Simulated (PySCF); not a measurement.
# BH7O3Si2: core binding energies at several levels of theory, part 3 of 4

PySCF 2.14.0. Atoms count from 0.

### 7 X-ray photoelectron lines: SCAN, X2C

The job: settings as JSON, then the geometry in Å.

```
{"job": {"kind": "xps", "basis": "pcX-1"}, "charge": 0, "multiplicity": 1}
O     -2.099733    -0.369442    -0.947403
Si    -1.894767     0.768031     0.253154
Si     0.398687     0.819407     0.819365
B      1.279724    -0.659762    -0.281986
O      2.596934    -0.782805    -0.587748
O      0.437947    -1.623448    -0.769701
H     -1.377197    -1.013794    -1.006689
H     -2.700926     0.446499     1.474402
H     -2.359324     2.091957    -0.258601
H      0.612271     0.543680     2.279319
H      1.053077     2.139386     0.530005
H      3.145498    -0.079466    -0.229691
H      0.909509    -2.293022    -1.285234
```

With the program's defaults for keys left out, this is: delta-SCF UKS SCAN, pcX-1 on the ionised atom, pcseg-1 elsewhere, spin-free X2C.

The program printed:

```text
ground state, core basis on atom 0 (O), 137 functions
  cycle   1  E = -834.72703263  |g| = 1.11e+00
  cycle   2  E = -833.94003686  |g| = 2.25e+00
  cycle   3  E = -834.92747416  |g| = 2.73e-01
  cycle   4  E = -834.94048365  |g| = 1.47e-01
  cycle   5  E = -834.94399111  |g| = 2.91e-02
  cycle   6  E = -834.94421274  |g| = 6.76e-03
  cycle   7  E = -834.94421906  |g| = 4.56e-03
  cycle   8  E = -834.94422580  |g| = 1.39e-03
  cycle   9  E = -834.94422310  |g| = 2.99e-04
  E(ground) = -835.01578619 Eh
hole in O 1s of atom 0
  cycle   1  E = -814.36570732  |g| = 2.22e+00
  cycle   2  E = -813.93397162  |g| = 2.14e+00
  cycle   3  E = -815.12472702  |g| = 3.99e-01
  cycle   4  E = -815.16397381  |g| = 1.79e-01
  cycle   5  E = -815.17532589  |g| = 6.25e-02
  cycle   6  E = -815.17668565  |g| = 1.32e-02
  cycle   7  E = -815.17678441  |g| = 6.48e-03
  cycle   8  E = -815.17679871  |g| = 3.64e-03
  cycle   9  E = -815.17680394  |g| = 5.48e-04
  cycle  10  E = -815.17680507  |g| = 2.04e-04
  E(ion) = -815.25036844 Eh   <S^2> = 0.7610   hole on atom = 1.000   binding energy = 537.844 eV
ground state, core basis on atom 1 (Si), 149 functions
  cycle   1  E = -835.03805532  |g| = 1.82e-01
  cycle   2  E = -835.03815626  |g| = 3.04e-02
  cycle   3  E = -835.03816430  |g| = 1.68e-02
  cycle   4  E = -835.03817661  |g| = 1.03e-02
  cycle   5  E = -835.03819787  |g| = 5.72e-04
  cycle   6  E = -835.03819734  |g| = 2.33e-04
  E(ground) = -835.07131173 Eh
hole in Si 1s of atom 1
  cycle   1  E = -766.10317338  |g| = 4.35e+00
  cycle   2  E = -766.01222179  |g| = 2.18e+00
  cycle   3  E = -766.63247793  |g| = 8.95e-01
  cycle   4  E = -767.09495375  |g| = 3.93e-01
  cycle   5  E = -767.14051775  |g| = 2.28e-01
  cycle   6  E = -767.16291542  |g| = 2.72e-02
  cycle   7  E = -767.16318986  |g| = 1.29e-02
  cycle   8  E = -767.16325417  |g| = 5.15e-03
  cycle   9  E = -767.16326353  |g| = 1.97e-03
  cycle  10  E = -767.16326335  |g| = 5.28e-04
  cycle  11  E = -767.16326405  |g| = 2.28e-04
  E(ion) = -767.20440009 Eh   <S^2> = 0.7522   hole on atom = 1.000   binding energy = 1846.753 eV
hole in Si 2p of atom 1
  cycle   1  E = -830.76084150  |g| = 1.23e+00
  cycle   2  E = -830.51127255  |g| = 1.16e+00
  cycle   3  E = -831.01445886  |g| = 3.43e-01
  cycle   4  E = -831.07535240  |g| = 1.64e-01
  cycle   5  E = -831.08304283  |g| = 7.43e-02
  cycle   6  E = -831.08575379  |g| = 1.10e-02
  cycle   7  E = -831.08580205  |g| = 4.73e-03
  cycle   8  E = -831.08581211  |g| = 2.51e-03
  cycle   9  E = -831.08581389  |g| = 5.33e-04
  cycle  10  E = -831.08581443  |g| = 2.30e-04
  E(ion) = -831.12983631 Eh   <S^2> = 0.7516   hole on atom = 1.002   binding energy = 107.253 eV
  2p3/2 = 107.010 eV   2p1/2 = 107.632 eV
ground state, core basis on atom 2 (Si), 149 functions
  cycle   1  E = -835.03726247  |g| = 1.80e-01
  cycle   2  E = -835.03718023  |g| = 4.84e-02
  cycle   3  E = -835.03693393  |g| = 6.12e-02
  cycle   4  E = -835.03774553  |g| = 1.20e-02
  cycle   5  E = -835.03777862  |g| = 2.63e-03
  cycle   6  E = -835.03777778  |g| = 5.21e-04
  cycle   7  E = -835.03777680  |g| = 1.18e-04
  E(ground) = -835.07008677 Eh
hole in Si 1s of atom 2
  cycle   1  E = -766.12801547  |g| = 4.35e+00
  cycle   2  E = -766.31238996  |g| = 2.08e+00
  cycle   3  E = -766.85385093  |g| = 7.73e-01
  cycle   4  E = -767.11889995  |g| = 4.34e-01
  cycle   5  E = -767.18721576  |g| = 1.52e-01
  cycle   6  E = -767.19771802  |g| = 3.74e-02
  cycle   7  E = -767.19801069  |g| = 2.68e-02
  cycle   8  E = -767.19829162  |g| = 3.05e-03
  cycle   9  E = -767.19829346  |g| = 2.62e-03
  cycle  10  E = -767.19829662  |g| = 4.27e-04
  E(ion) = -767.23856227 Eh   <S^2> = 0.7523   hole on atom = 1.000   binding energy = 1845.790 eV
hole in Si 2p of atom 2
  cycle   1  E = -830.78225384  |g| = 1.23e+00
  cycle   2  E = -830.66679558  |g| = 1.07e+00
  cycle   3  E = -831.06185091  |g| = 3.25e-01
  cycle   4  E = -831.10526077  |g| = 1.52e-01
  cycle   5  E = -831.11286172  |g| = 4.54e-02
  cycle   6  E = -831.11390993  |g| = 1.87e-02
  cycle   7  E = -831.11403756  |g| = 3.78e-03
  cycle   8  E = -831.11404355  |g| = 1.37e-03
  cycle   9  E = -831.11404321  |g| = 5.60e-04
  cycle  10  E = -831.11404350  |g| = 1.21e-04
  E(ion) = -831.15778617 Eh   <S^2> = 0.7520   hole on atom = 1.002   binding energy = 106.459 eV
  2p3/2 = 106.241 eV   2p1/2 = 106.861 eV
ground state, core basis on atom 3 (B), 137 functions
  cycle   1  E = -834.94109788  |g| = 3.32e-02
  cycle   2  E = -834.94105109  |g| = 3.06e-02
  cycle   3  E = -834.94134273  |g| = 1.03e-02
  cycle   4  E = -834.94136046  |g| = 3.45e-03
  cycle   5  E = -834.94136453  |g| = 6.41e-04
  cycle   6  E = -834.94136251  |g| = 2.60e-04
  E(ground) = -835.01679764 Eh
hole in B 1s of atom 3
  cycle   1  E = -827.28057248  |g| = 1.17e+00
  cycle   2  E = -825.00034028  |g| = 2.03e+00
  cycle   3  E = -827.46736420  |g| = 6.24e-01
  cycle   4  E = -827.63427031  |g| = 3.34e-01
  cycle   5  E = -827.67425380  |g| = 1.40e-01
  cycle   6  E = -827.68166767  |g| = 5.83e-02
  cycle   7  E = -827.68285795  |g| = 2.47e-02
  cycle   8  E = -827.68311571  |g| = 4.82e-03
  cycle   9  E = -827.68313349  |g| = 2.26e-03
  cycle  10  E = -827.68313681  |g| = 1.46e-03
  cycle  11  E = -827.68313627  |g| = 5.46e-04
  cycle  12  E = -827.68313816  |g| = 1.80e-04
  E(ion) = -827.75818392 Eh   <S^2> = 0.7758   hole on atom = 1.000   binding energy = 197.517 eV
ground state, core basis on atom 4 (O), 137 functions
  cycle   1  E = -834.94324835  |g| = 2.71e-02
  cycle   2  E = -834.94317768  |g| = 2.67e-02
  cycle   3  E = -834.94327314  |g| = 1.15e-02
  cycle   4  E = -834.94329557  |g| = 2.93e-03
  cycle   5  E = -834.94329582  |g| = 6.42e-04
  cycle   6  E = -834.94329745  |g| = 1.18e-04
  E(ground) = -835.01483058 Eh
hole in O 1s of atom 4
  cycle   1  E = -814.31176374  |g| = 2.21e+00
  cycle   2  E = -811.68448207  |g| = 2.65e+00
  cycle   3  E = -814.58861250  |g| = 9.85e-01
  cycle   4  E = -815.02394516  |g| = 4.73e-01
  cycle   5  E = -815.09556593  |g| = 1.81e-01
  cycle   6  E = -815.10916413  |g| = 5.05e-02
  cycle   7  E = -815.11092202  |g| = 8.36e-03
  cycle   8  E = -815.11095836  |g| = 3.28e-03
  cycle   9  E = -815.11096434  |g| = 1.41e-03
  cycle  10  E = -815.11096541  |g| = 9.41e-04
  cycle  11  E = -815.11096532  |g| = 2.48e-04
  E(ion) = -815.18482897 Eh   <S^2> = 0.7613   hole on atom = 1.000   binding energy = 539.602 eV
```

Wall time 35 s (1 thread of Arm Neoverse V1, shared host); peak memory 0.5 GiB.

Binding energies by hole, beside the orbital energy of the ground state; the difference holds orbital relaxation and, for a density functional, its self-interaction error:

| hole | stands for | environment | ΔSCF (eV; 2p as the shell's mean) | −ε (eV) | ⟨S²⟩ |
| --- | --- | --- | --- | --- | --- |
| O1s on O0 | O0 | oxygen bonded to Si, H | 537.84 | 515.9 | 0.761 |
| Si1s on Si1 | Si1 | silicon bonded to O, Si, 2 H | 1846.75 | 1793.6 | 0.752 |
| Si2p on Si1 | Si1 | silicon bonded to O, Si, 2 H | 107.22 | 96.4 | 0.752 |
| Si1s on Si2 | Si2 | silicon bonded to B, Si, 2 H | 1845.79 | 1792.9 | 0.752 |
| Si2p on Si2 | Si2 | silicon bonded to B, Si, 2 H | 106.45 | 95.9 | 0.752 |
| B1s on B3 | B3 | boron bonded to 2 O, Si | 197.52 | 181.5 | 0.776 |
| O1s on O4 | O4, O5 | oxygen bonded to B, H | 539.60 | 517.4 | 0.761 |

Each hole run stands for the others of its class of like atoms.

With the spin-orbit splitting: Si1 2p3/2 107.01, 2p1/2 107.63 eV; Si2 2p3/2 106.24, 2p1/2 106.86 eV. The table gives each 2p level as the mean over the whole 2p shell (two parts 2p3/2, one part 2p1/2), which differs a little from the single hole in the log.

### 8 X-ray photoelectron lines: SCAN, X2C

Same as in step 7 but for these lines:

```diff
@@ -1,2 +1,2 @@
-{"job": {"kind": "xps", "basis": "pcX-1"}, "charge": 0, "multiplicity": 1}
+{"job": {"kind": "xps", "basis": "def2-TZVP"}, "charge": 0, "multiplicity": 1}
 O     -2.099733    -0.369442    -0.947403
```

Method: delta-SCF UKS SCAN, def2-TZVP on the ionised atom, pcseg-1 elsewhere, spin-free X2C.

The program printed:

```text
ground state, core basis on atom 0 (O), 144 functions
  cycle   1  E = -834.76297100  |g| = 1.12e+00
  cycle   2  E = -833.88793133  |g| = 2.33e+00
  cycle   3  E = -834.96952029  |g| = 2.96e-01
  cycle   4  E = -834.98493880  |g| = 1.58e-01
  cycle   5  E = -834.98903124  |g| = 3.06e-02
  cycle   6  E = -834.98928205  |g| = 7.16e-03
  cycle   7  E = -834.98929222  |g| = 4.49e-03
  cycle   8  E = -834.98929522  |g| = 1.30e-03
  cycle   9  E = -834.98929591  |g| = 3.03e-04
  E(ground) = -835.06174590 Eh
hole in O 1s of atom 0
  cycle   1  E = -814.40460158  |g| = 2.13e+00
  cycle   2  E = -814.01206985  |g| = 1.92e+00
  cycle   3  E = -815.12704214  |g| = 4.55e-01
  cycle   4  E = -815.18881904  |g| = 1.78e-01
  cycle   5  E = -815.19964662  |g| = 7.01e-02
  cycle   6  E = -815.20141797  |g| = 1.19e-02
  cycle   7  E = -815.20149753  |g| = 5.38e-03
  cycle   8  E = -815.20150453  |g| = 3.64e-03
  cycle   9  E = -815.20150854  |g| = 4.89e-04
  E(ion) = -815.27571970 Eh   <S^2> = 0.7608   hole on atom = 1.000   binding energy = 538.405 eV
ground state, core basis on atom 1 (Si), 146 functions
  cycle   1  E = -834.99000657  |g| = 9.33e-02
  cycle   2  E = -834.98659981  |g| = 1.60e-01
  cycle   3  E = -834.99137151  |g| = 1.56e-02
  cycle   4  E = -834.99140898  |g| = 2.83e-03
  cycle   5  E = -834.99141231  |g| = 1.41e-03
  cycle   6  E = -834.99141118  |g| = 5.60e-04
  cycle   7  E = -834.99141219  |g| = 5.61e-05
  E(ground) = -835.02537068 Eh
hole in Si 1s of atom 1
  cycle   1  E = -766.03812105  |g| = 2.95e+00
  cycle   2  E = -765.65788440  |g| = 1.89e+00
  cycle   3  E = -766.43693184  |g| = 8.61e-01
  cycle   4  E = -766.94574321  |g| = 2.85e-01
  cycle   5  E = -766.95632091  |g| = 2.28e-01
  cycle   6  E = -766.97882588  |g| = 2.04e-02
  cycle   7  E = -766.97897735  |g| = 1.05e-02
  cycle   8  E = -766.97902103  |g| = 4.08e-03
  cycle   9  E = -766.97902781  |g| = 1.09e-03
  cycle  10  E = -766.97902900  |g| = 2.96e-04
  E(ion) = -767.02061756 Eh   <S^2> = 0.7520   hole on atom = 1.000   binding energy = 1850.504 eV
hole in Si 2p of atom 1
  cycle   1  E = -830.71475642  |g| = 1.18e+00
  cycle   2  E = -830.32525139  |g| = 1.19e+00
  cycle   3  E = -830.93351362  |g| = 4.00e-01
  cycle   4  E = -831.02482428  |g| = 1.72e-01
  cycle   5  E = -831.03270619  |g| = 8.82e-02
  cycle   6  E = -831.03635802  |g| = 1.43e-02
  cycle   7  E = -831.03645389  |g| = 4.00e-03
  cycle   8  E = -831.03646048  |g| = 2.11e-03
  cycle   9  E = -831.03646143  |g| = 6.13e-04
  cycle  10  E = -831.03646249  |g| = 2.07e-04
  E(ion) = -831.08234553 Eh   <S^2> = 0.7515   hole on atom = 1.003   binding energy = 107.295 eV
  2p3/2 = 107.060 eV   2p1/2 = 107.671 eV
ground state, core basis on atom 2 (Si), 146 functions
  cycle   1  E = -834.98340015  |g| = 3.92e-02
  cycle   2  E = -834.98345279  |g| = 2.46e-02
  cycle   3  E = -834.98354462  |g| = 1.27e-02
  cycle   4  E = -834.98357977  |g| = 2.37e-03
  cycle   5  E = -834.98358319  |g| = 3.70e-04
  E(ground) = -835.01664386 Eh
hole in Si 1s of atom 2
  cycle   1  E = -766.05374245  |g| = 2.95e+00
  cycle   2  E = -766.11732227  |g| = 1.69e+00
  cycle   3  E = -766.69701065  |g| = 7.00e-01
  cycle   4  E = -766.96795428  |g| = 3.06e-01
  cycle   5  E = -766.99604252  |g| = 1.28e-01
  cycle   6  E = -767.00414425  |g| = 2.90e-02
  cycle   7  E = -767.00440600  |g| = 1.19e-02
  cycle   8  E = -767.00446310  |g| = 2.16e-03
  cycle   9  E = -767.00446467  |g| = 1.53e-03
  cycle  10  E = -767.00446618  |g| = 4.36e-04
  E(ion) = -767.04502497 Eh   <S^2> = 0.7522   hole on atom = 1.000   binding energy = 1849.602 eV
hole in Si 2p of atom 2
  cycle   1  E = -830.72580256  |g| = 1.18e+00
  cycle   2  E = -830.56532569  |g| = 1.03e+00
  cycle   3  E = -830.98224639  |g| = 3.71e-01
  cycle   4  E = -831.04496672  |g| = 1.48e-01
  cycle   5  E = -831.05222971  |g| = 4.76e-02
  cycle   6  E = -831.05335573  |g| = 2.13e-02
  cycle   7  E = -831.05353165  |g| = 2.43e-03
  cycle   8  E = -831.05353485  |g| = 1.37e-03
  cycle   9  E = -831.05353541  |g| = 6.66e-04
  cycle  10  E = -831.05353542  |g| = 1.20e-04
  E(ion) = -831.09897180 Eh   <S^2> = 0.7519   hole on atom = 1.002   binding energy = 106.605 eV
  2p3/2 = 106.388 eV   2p1/2 = 106.998 eV
ground state, core basis on atom 3 (B), 144 functions
  cycle   1  E = -834.96125476  |g| = 4.06e-02
  cycle   2  E = -834.96094654  |g| = 5.25e-02
  cycle   3  E = -834.96157419  |g| = 9.60e-03
  cycle   4  E = -834.96158712  |g| = 3.13e-03
  cycle   5  E = -834.96158948  |g| = 7.19e-04
  cycle   6  E = -834.96159115  |g| = 3.50e-04
  E(ground) = -835.03668883 Eh
hole in B 1s of atom 3
  cycle   1  E = -827.30010053  |g| = 1.15e+00
  cycle   2  E = -825.04058057  |g| = 1.92e+00
  cycle   3  E = -827.44521586  |g| = 6.57e-01
  cycle   4  E = -827.64508039  |g| = 3.14e-01
  cycle   5  E = -827.68311363  |g| = 1.49e-01
  cycle   6  E = -827.69125846  |g| = 5.97e-02
  cycle   7  E = -827.69252776  |g| = 2.50e-02
  cycle   8  E = -827.69279264  |g| = 4.90e-03
  cycle   9  E = -827.69280897  |g| = 2.71e-03
  cycle  10  E = -827.69281544  |g| = 1.55e-03
  cycle  11  E = -827.69281679  |g| = 4.99e-04
  E(ion) = -827.76815884 Eh   <S^2> = 0.7712   hole on atom = 1.000   binding energy = 197.787 eV
ground state, core basis on atom 4 (O), 144 functions
  cycle   1  E = -834.98623230  |g| = 5.33e-02
  cycle   2  E = -834.98485072  |g| = 1.02e-01
  cycle   3  E = -834.98667277  |g| = 6.78e-03
  cycle   4  E = -834.98667650  |g| = 4.00e-03
  cycle   5  E = -834.98668073  |g| = 5.58e-04
  cycle   6  E = -834.98668264  |g| = 1.37e-04
  E(ground) = -835.05875157 Eh
hole in O 1s of atom 4
  cycle   1  E = -814.34970954  |g| = 2.13e+00
  cycle   2  E = -811.73676664  |g| = 2.45e+00
  cycle   3  E = -814.55243067  |g| = 1.03e+00
  cycle   4  E = -815.05792179  |g| = 4.40e-01
  cycle   5  E = -815.11884449  |g| = 1.91e-01
  cycle   6  E = -815.13333069  |g| = 5.23e-02
  cycle   7  E = -815.13518492  |g| = 8.93e-03
  cycle   8  E = -815.13523121  |g| = 3.03e-03
  cycle   9  E = -815.13523573  |g| = 1.34e-03
  cycle  10  E = -815.13523824  |g| = 7.66e-04
  cycle  11  E = -815.13523781  |g| = 3.37e-04
  E(ion) = -815.20931950 Eh   <S^2> = 0.7612   hole on atom = 1.000   binding energy = 540.131 eV
```

It took 38 s on 1 thread of Arm Neoverse V1, shared host; peak memory 0.5 GiB.

The holes in one table. −ε is the ground-state orbital energy:

| hole | stands for | environment | ΔSCF (eV; 2p as the shell's mean) | −ε (eV) | ⟨S²⟩ |
| --- | --- | --- | --- | --- | --- |
| O1s on O0 | O0 | oxygen bonded to Si, H | 538.41 | 516.1 | 0.761 |
| Si1s on Si1 | Si1 | silicon bonded to O, Si, 2 H | 1850.50 | 1794.5 | 0.752 |
| Si2p on Si1 | Si1 | silicon bonded to O, Si, 2 H | 107.26 | 96.4 | 0.751 |
| Si1s on Si2 | Si2 | silicon bonded to B, Si, 2 H | 1849.60 | 1793.9 | 0.752 |
| Si2p on Si2 | Si2 | silicon bonded to B, Si, 2 H | 106.59 | 95.9 | 0.752 |
| B1s on B3 | B3 | boron bonded to 2 O, Si | 197.79 | 181.5 | 0.771 |
| O1s on O4 | O4, O5 | oxygen bonded to B, H | 540.13 | 517.5 | 0.761 |

Each hole run stands for the others of its class of like atoms.

With the spin-orbit splitting: Si1 2p3/2 107.06, 2p1/2 107.67 eV; Si2 2p3/2 106.39, 2p1/2 107.00 eV. The table gives each 2p level as the mean over the whole 2p shell (two parts 2p3/2, one part 2p1/2), which differs a little from the single hole in the log.

[end of part 3 of 4]
